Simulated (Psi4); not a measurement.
# PBE0/def2-SVP run of GeSiH5Cl (SMILES [SiH3][GeH2][Cl])

What is the energy change on altering one bond length of GeSiH5Cl at PBE0/def2-SVP? 

Program for the calculation: Psi4 1.11.

1 further run of the same task is left out (set aside as unsound or not needed). Runs told in other sessions of the task aren't counted.

### Step 1. Starting point

The species is GeSiH5Cl (8 atoms), meant as a singlet with charge 0. As SMILES, `[SiH3][GeH2][Cl]`. The coordinates come from a PBE0-D4/def2-TZVP relaxation.

Bond lengths: Si1–Ge2 2.380 Å, Ge2–Cl3 2.169 Å, Si1–H4 1.487 Å, Si1–H5 1.484 Å, Si1–H6 1.484 Å, Ge2–H7 1.537 Å, Ge2–H8 1.537 Å. Some angles: Si1–Ge2–Cl3 106.5°, Si1–Ge2–H7 114.0°, Si1–Ge2–H8 114.0°, Cl3–Ge2–H7 106.1°, Cl3–Ge2–H8 106.1°, Ge2–Si1–H4 109.5°, Ge2–Si1–H5 108.9°, Ge2–Si1–H6 108.9°, H7–Ge2–H8 109.6°, H4–Si1–H5 109.7°.

### Step 2. A single-point energy at PBE0/def2-SVP

Input file input.json:

```json
{
  "schema_name": "qcschema_input",
  "schema_version": 1,
  "molecule": {
    "schema_name": "qcschema_molecule",
    "schema_version": 2,
    "symbols": ["Si", "Ge", "Cl", "H", "H", "H", "H", "H"],
    "geometry": [-1.63196748, 1.56337042, -0.57164215, 1.3951848, -1.66673844, 0.22374357, 3.70972136, -0.34714269, 3.33763428, -3.29738311, 0.78650401, -2.6972061, -0.28308097, 3.9281737, -1.24514054, -3.1719053, 1.95700037, 1.73892598, 3.21839256, -2.1452171, -1.9864801, 0.23545988, -4.18366467, 1.09452937],
    "molecular_charge": 0,
    "molecular_multiplicity": 1,
    "fix_symmetry": "c1",
    "fix_com": true,
    "fix_orientation": true
  },
  "driver": "energy",
  "model": {
    "method": "pbe0",
    "basis": "def2-SVP"
  },
  "keywords": {
    "puream": true,
    "e_convergence": 1e-09,
    "d_convergence": 1e-08,
    "scf_type": "pk",
    "dft_radial_points": 99,
    "dft_spherical_points": 590,
    "scf_properties": ["QUADRUPOLE", "DIPOLE", "LOWDIN_CHARGES"]
  }
}
```

Launch:

```bash
$ psi4 --qcschema input.json -n 1 --memory 2200MB
```

stdout:

```text
[...]
  Running in c1 symmetry.
[...]
  Nuclear repulsion =  338.365643360099796
[...]
  Multiplicity = 1
[...]
  Nalpha       = 34
  Nbeta        = 34
[...]
    Number of basis functions: 93
[...]
   @RKS iter   1: -2827.29790450075961   -2.10959e+00   2.56277e-02 DIIS/ADIIS
[...]
   @RKS iter  11: -2828.69575621429112   -6.82121e-12   4.98798e-09 DIIS
[...]
    Orbital Energies [Eh]
    ---------------------
    Doubly Occupied:
       1A   -399.084876     2A   -101.661672     3A    -66.250324
       4A    -49.927644     5A    -44.422426     6A    -44.421087
       7A    -44.420999     8A     -9.513005     9A     -7.252500
      10A     -7.245416    11A     -7.245410    12A     -6.311731
      13A     -5.346698    14A     -4.471533    15A     -4.466600
      16A     -4.466450    17A     -3.683906    18A     -3.683175
      19A     -3.683047    20A     -1.267796    21A     -1.264488
      22A     -1.264277    23A     -1.260988    24A     -1.260120
      25A     -0.825293    26A     -0.598678    27A     -0.534783
      28A     -0.394479    29A     -0.392555    30A     -0.369806
      31A     -0.367575    32A     -0.352491    33A     -0.313313
      34A     -0.296098
[...]
  @RKS Final Energy: -2828.69575621429112
   => Energetics <=
    Nuclear Repulsion Energy =            338.3656433600997957
    One-Electron Energy =               -4608.8027135949323565
    Two-Electron Energy =                1539.5259093638710510
    DFT Exchange-Correlation Energy =     -97.7845953433297979
    Empirical Dispersion Energy =           0.0000000000000000
    VV10 Nonlocal Energy =                  0.0000000000000000
    Total Energy =                      -2828.6957562142911229
[...]
 Multipole Moments:
 ------------------------------------------------------------------------------------
     Multipole            Electronic (a.u.)      Nuclear  (a.u.)        Total (a.u.)
 ------------------------------------------------------------------------------------
 L = 1.  Multiply by 2.5417464519 to convert [e a0] to [Debye]
 Dipole X            :        -82.1003975           81.5651151           -0.5352825
 Dipole Y            :         36.8861305          -37.0070736           -0.1209431
 Dipole Z            :        -53.3992841           52.8012155           -0.5980686
 Magnitude           :                                                    0.8116900
 L = 2.  Multiply by 1.3450342976 to convert [e a0^2] to [Debye ang]
 Quadrupole XX       :       -401.6319307          364.9576492          -36.6742815
 Quadrupole XY       :        149.9270928         -149.8269331            0.1001597
[...]
```

The result, in JSON:

```text
{
 "driver": "energy",
 "model": {
  "method": "pbe0",
  "basis": "def2-SVP"
 },
 "success": true,
 "return_result": -2828.695756214291,
 "properties": {
  "calcinfo_nbasis": 93,
  "calcinfo_nmo": 93,
  "calcinfo_nalpha": 34,
  "calcinfo_nbeta": 34,
  "calcinfo_natom": 8,
  "nuclear_repulsion_energy": 338.3656433600998,
  "return_energy": -2828.695756214291,
  "scf_one_electron_energy": -4608.802713594932,
  "scf_two_electron_energy": 1539.525909363871,
  "scf_xc_energy": -97.7845953433298,
  "scf_dipole_moment": [-0.535282482757836, -0.12094313133769674, -0.5980686271575024],
  "scf_total_energy": -2828.695756214291,
  "scf_iterations": 11
 }
}
```

Run time: 23 s. Hardware: 1 thread of AMD EPYC 7R43 (Zen 3), shared host; peak memory 1.2 GiB.

### Step 3. The distorted shape: energy and gradient at PBE0/def2-SVP

Input file calc.dat:

```
memory 2200 MB

molecule molecule1 {
  0 1
  Si
  Ge 1 2.380115
  Cl 2 2.168641 1 106.45352
  H 1 1.486899 2 109.51976 3 -179.98792
  H 1 1.484093 4 109.66627 2 119.47902
  H 1 1.484064 5 110.09646 4 -120.75593
  H 2 2.3058 3 106.0631 1 121.71893
  H 2 1.53718 3 106.06361 7 116.5328
  units angstrom
  symmetry c1
}

set {
  basis def2-SVP
  puream true
  e_convergence 1e-09
  d_convergence 1e-08
  scf_type pk
  dft_radial_points 99
  dft_spherical_points 590
}

energy_value, wavefunction = gradient('pbe0', return_wfn=True)
oeprop(wavefunction, 'DIPOLE', 'QUADRUPOLE', 'MULLIKEN_CHARGES', title='PBE0')
print_variables()
```

Launch:

```bash
$ psi4 -n 1 calc.dat calc.out
```

calc.out:

```text
[...]
  Running in c1 symmetry.
[...]
  Nuclear repulsion =  333.756374284735728
[...]
  Multiplicity = 1
[...]
  Nalpha       = 34
  Nbeta        = 34
[...]
    Number of basis functions: 93
[...]
   @RKS iter   1: -2827.04947588874711   -2.08986e+00   2.58822e-02 DIIS/ADIIS
[...]
   @RKS iter  12: -2828.62464303946308   -7.27596e-12   4.50612e-09 DIIS
[...]
    Orbital Energies [Eh]
    ---------------------
    Doubly Occupied:
       1A   -399.105534     2A   -101.673662     3A    -66.260383
       4A    -49.946846     5A    -44.441582     6A    -44.440957
       7A    -44.439876     8A     -9.524877     9A     -7.264338
      10A     -7.257488    11A     -7.257095    12A     -6.330703
      13A     -5.356604    14A     -4.489599    15A     -4.487155
      16A     -4.484211    17A     -3.694099    18A     -3.692921
      19A     -3.692803    20A     -1.285439    21A     -1.283131
      22A     -1.281162    23A     -1.279716    24A     -1.278568
      25A     -0.835320    26A     -0.600372    27A     -0.530056
      28A     -0.401800    29A     -0.387662    30A     -0.376710
      31A     -0.363097    32A     -0.348848    33A     -0.311667
      34A     -0.280398
[...]
  @RKS Final Energy: -2828.62464303946308
   => Energetics <=
    Nuclear Repulsion Energy =            333.7563742847357275
    One-Electron Energy =               -4598.7756149949145765
    Two-Electron Energy =                1534.0910088812431695
    DFT Exchange-Correlation Energy =     -97.6964112105273443
    Empirical Dispersion Energy =           0.0000000000000000
    VV10 Nonlocal Energy =                  0.0000000000000000
    Total Energy =                      -2828.6246430394626259
[...]
  -Total Gradient:
     Atom            X                  Y                   Z
    ------   -----------------  -----------------  -----------------
       1        0.004495420130    -0.001719818481     0.000872258498
       2        0.043838471058    -0.019104439702    -0.021912158663
       3        0.000445128270    -0.000224820677    -0.000285803940
       4       -0.000308772306    -0.002402310672     0.000178012812
       5        0.001842127114     0.001447364301     0.000424616565
       6       -0.003048692836     0.001732396080    -0.000254119566
       7       -0.048171837431     0.022635685649     0.024242347321
       8        0.000923587763    -0.002367434736    -0.003272977272
[...]
 Multipole Moments:
 ------------------------------------------------------------------------------------
     Multipole            Electronic (a.u.)      Nuclear  (a.u.)        Total (a.u.)
 ------------------------------------------------------------------------------------
 L = 1.  Multiply by 2.5417464519 to convert [e a0] to [Debye]
 Dipole X            :          1.0039484           -0.6146728            0.3892756
 Dipole Y            :         -0.1216181            0.5779309            0.4563128
 Dipole Z            :          8.6143674           -9.2657261           -0.6513588
 Magnitude           :                                                    0.8854520
 L = 2.  Multiply by 1.3450342976 to convert [e a0^2] to [Debye ang]
 Quadrupole XX       :        -64.4813528           28.8735659          -35.6077869
 Quadrupole XY       :          5.5540739           -4.6435527            0.9105213
[...]
  Mulliken Charges: (a.u.)
   Center  Symbol    Alpha    Beta     Spin     Total
       1    SI     6.90830  6.90830  0.00000  0.18340
       2    GE    15.85365 15.85365  0.00000  0.29271
       3    CL     8.62900  8.62900  0.00000 -0.25801
       4     H     0.52125  0.52125  0.00000 -0.04250
       5     H     0.51483  0.51483  0.00000 -0.02966
       6     H     0.51674  0.51674  0.00000 -0.03348
       7     H     0.54154  0.54154  0.00000 -0.08308
       8     H     0.51469  0.51469  0.00000 -0.02939
   Total alpha = 34.00000, Total beta = 34.00000, Total charge = -0.00000
[...]
```

Run time: 32 s. Hardware: 1 thread of AMD EPYC 7R43 (Zen 3), shared host; peak memory 1.2 GiB.

### Step 4. What came out

Level: PBE0/def2-SVP.

```
                                                          quantity           value
                                         first shape: total energy  -2828.69576 Eh
                                        first shape: dipole moment          2.06 D
                                          first shape: HOMO energy        -8.06 eV
                                          first shape: LUMO energy        -0.47 eV
                                        first shape: HOMO–LUMO gap         7.58 eV
                                     distorted shape: total energy  -2828.62464 Eh
                                    distorted shape: dipole moment          2.25 D
                                      distorted shape: HOMO energy        -7.63 eV
                                      distorted shape: LUMO energy        -2.15 eV
                                    distorted shape: HOMO–LUMO gap         5.48 eV
                         distorted shape: largest force on an atom      3.007 eV/Å
energy change with the Ge2–H7 bond stretched from 1.537 to 2.306 Å        1.935 eV
```

What this shows: With the Ge2–H7 bond stretched from 1.537 to 2.306 Å the energy rises by 1.94 eV (187 kJ/mol). The first shape isn't relaxed at this level, so the change isn't measured from a minimum. Mulliken charges (distorted shape) run from -0.26 on Cl3 to +0.29 on Ge2.
